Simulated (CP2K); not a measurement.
**SiPH4ClO2 (SMILES OP[SiH](O)Cl): GFN0-xTB**

What is the energy difference between two shapes of SiPH4ClO2 at GFN0-xTB? 

The results are computed with CP2K 2026.2.

1 further run of the same task is left out (it didn't finish).

### Step 1. The structure to begin with

SiPH4ClO2 has 9 atoms, charge 0, and is taken as a singlet. SMILES: `OP[SiH](O)Cl`. The shape is that of a GFN2-xTB optimisation. This is one conformer, not always the lowest.

Bond lengths: O1–P2 1.666 Å, P2–Si3 2.256 Å, Si3–O4 1.624 Å, Si3–Cl5 2.009 Å, O1–H6 0.959 Å, P2–H7 1.405 Å, Si3–H8 1.464 Å, O4–H9 0.955 Å. Some angles: O1–P2–Si3 93.3°, P2–Si3–O4 107.5°, P2–Si3–Cl5 109.6°, O4–Si3–Cl5 105.4°, O1–P2–H7 97.8°, Si3–P2–H7 95.1°, P2–O1–H6 112.5°, P2–Si3–H8 116.2°, O4–Si3–H8 108.4°, Cl5–Si3–H8 109.2°.

### Step 2. The energy at GFN0-xTB

Input file job.inp:

```
&GLOBAL
    PROJECT job
    RUN_TYPE ENERGY
    PRINT_LEVEL MEDIUM
&END GLOBAL

&FORCE_EVAL
    METHOD QS
    &DFT
        &QS
            METHOD XTB
            EPS_DEFAULT 1.0E-10
            &XTB
                GFN_TYPE 0
                CHECK_ATOMIC_CHARGES F
            &END XTB
        &END QS
        &POISSON
            PERIODIC NONE
            POISSON_SOLVER ANALYTIC
        &END POISSON
        &SCF
            SCF_GUESS ATOMIC
            EPS_SCF 1.0E-07
            MAX_SCF 150
            ADDED_MOS 2
            &DIAGONALIZATION
                ALGORITHM STANDARD
            &END DIAGONALIZATION
            &MIXING
                METHOD DIRECT_P_MIXING
                ALPHA 0.4
            &END MIXING
            &SMEAR ON
                METHOD FERMI_DIRAC
                ELECTRONIC_TEMPERATURE [K] 300
            &END SMEAR
        &END SCF
        &PRINT
            &MOMENTS
                PERIODIC F
                REFERENCE COM
                MAX_MOMENT 1
            &END MOMENTS
            &MO ON
                ENERGIES T
                OCCUPATION_NUMBERS T
                NDIGITS 6
                &EACH
                    QS_SCF 0
                &END EACH
                ADD_LAST NUMERIC
            &END MO
            &HIRSHFELD OFF
            &END HIRSHFELD
        &END PRINT
    &END DFT
    &SUBSYS
        &CELL
            ABC 12.5 14.9 13.8
            PERIODIC NONE
        &END CELL
        &COORD
            O      7.175480     8.949480     7.012565
            P      6.344930     8.202040     5.777355
            Si     6.242000     6.228310     6.865555
            O      5.556010     6.503730     8.311495
            Cl     4.983180     4.993770     5.903565
            H      7.143940     9.906230     6.949565
            H      7.451930     7.850610     4.987555
            H      7.516820     5.542990     7.083045
            H      5.767010     7.288490     8.812445
        &END COORD
    &END SUBSYS
&END FORCE_EVAL
```

The run is started by

```sh
$ OMP_NUM_THREADS=1 cp2k.psmp -i job.inp > job.out 2>&1
```

Output:

```text
CP2K| version string:                                       CP2K version 2026.2
[...]
 GLOBAL| Method name                                                        CP2K
[...]
 GLOBAL| Run type                                                         ENERGY
[...]
                             - Atoms:                                          9
[...]
                             - Spherical basis functions:                     43
[...]
 Number of electrons:                                                         32
[...]
  Fermi energy:                                                -0.29522682324321
[...]
 TB_DIPOLE| Moment [Debye]          0.42836458       2.17833530       0.63820868
 TB_DIPOLE| Derivative [a.u.]       0.00000000       0.00000000       0.00000000
[...]
 ENERGY| Total FORCE_EVAL ( QS ) energy [hartree]            -17.283161015641838
[...]
```

Run time: 0.22 s. Hardware: 1 thread of Arm Neoverse V2, shared host.

### Step 3. The distorted shape, same level

Input file calc.inp:

```
&GLOBAL
    PROJECT calc
    RUN_TYPE ENERGY
    PRINT_LEVEL MEDIUM
&END GLOBAL

&FORCE_EVAL
    METHOD QS
    &DFT
        CHARGE 0
        MULTIPLICITY 1
        ! Quickstep
        &QS
            METHOD XTB
            EPS_DEFAULT 1.0E-10
            &XTB
                GFN_TYPE 0
                CHECK_ATOMIC_CHARGES F
            &END XTB
        &END QS
        &POISSON
            PERIODIC NONE
            POISSON_SOLVER ANALYTIC
        &END POISSON
        &SCF
            SCF_GUESS ATOMIC
            EPS_SCF 1.0E-07
            MAX_SCF 150
            ADDED_MOS 2
            &DIAGONALIZATION
                ALGORITHM STANDARD
            &END DIAGONALIZATION
            &MIXING
                METHOD DIRECT_P_MIXING
                ALPHA 0.4
            &END MIXING
            &SMEAR ON
                METHOD FERMI_DIRAC
                ELECTRONIC_TEMPERATURE [K] 300
            &END SMEAR
        &END SCF
        &PRINT
            &MOMENTS
                PERIODIC F
                REFERENCE COM
                MAX_MOMENT 1
            &END MOMENTS
            &MO ON
                ENERGIES T
                OCCUPATION_NUMBERS T
                NDIGITS 6
                &EACH
                    QS_SCF 0
                &END EACH
                ADD_LAST NUMERIC
            &END MO
            &HIRSHFELD OFF
            &END HIRSHFELD
        &END PRINT
    &END DFT
    ! atoms, cell and kinds
    &SUBSYS
        &CELL
            ABC [angstrom] 12.6 14.9 13.9
            PERIODIC NONE
        &END CELL
        &COORD
            O      7.106395     9.087981     7.016274
            P      6.365886     8.097412     5.927705
            Si     6.301861     6.289596     6.965591
            O      5.548536     6.496132     8.432693
            Cl     5.007699     4.982013     5.838019
            H      7.046415     9.917987     6.857581
            H      7.514450     7.838536     5.021675
            H      7.592301     5.609529     7.197648
            H      5.783358     7.304754     8.878325
        &END COORD
    &END SUBSYS
&END FORCE_EVAL
```

The run is started by

```sh
$ OMP_NUM_THREADS=1 cp2k.psmp -i calc.inp -o calc.out
```

Output:

```text
CP2K| version string:                                       CP2K version 2026.2
[...]
 GLOBAL| Method name                                                        CP2K
[...]
 GLOBAL| Run type                                                         ENERGY
[...]
                             - Atoms:                                          9
[...]
                             - Spherical basis functions:                     43
[...]
 Number of electrons:                                                         32
[...]
  Fermi energy:                                                -0.30130260395287
[...]
 TB_DIPOLE| Moment [Debye]          1.25879302       3.70096153       1.26517524
 TB_DIPOLE| Derivative [a.u.]       0.00000000       0.00000000       0.00000000
[...]
 ENERGY| Total FORCE_EVAL ( QS ) energy [hartree]            -17.259741342583457
[...]
```

Run time: 0.22 s. Hardware: 1 thread of Arm Neoverse V2, shared host.

### Step 4. What came out

At GFN0-xTB:

| quantity | value |
| --- | --- |
| first shape: total energy | -17.28316 Eh |
| first shape: dipole moment (from atomic charges alone) | 2.31 D |
| first shape: HOMO energy | -10.47 eV |
| first shape: LUMO energy | -7.16 eV |
| first shape: HOMO–LUMO gap | 3.31 eV |
| first shape: dispersion energy | -7.72 kJ/mol |
| distorted shape: total energy | -17.25974 Eh |
| distorted shape: dipole moment (from atomic charges alone) | 4.11 D |
| distorted shape: HOMO energy | -10.44 eV |
| distorted shape: LUMO energy | -7.32 eV |
| distorted shape: HOMO–LUMO gap | 3.12 eV |
| distorted shape: dispersion energy | -7.66 kJ/mol |
| energy change with the atoms displaced | 0.637 eV |

What this shows: With the atoms displaced the energy rises by 0.64 eV (14.7 kcal/mol). The first shape isn't relaxed at this level, so the change isn't measured from a minimum. The dipole (first shape) comes from point charges on the atoms alone, without atomic dipoles, so it is partial. The dipole (distorted shape) comes from point charges on the atoms alone, without atomic dipoles, so it is partial.
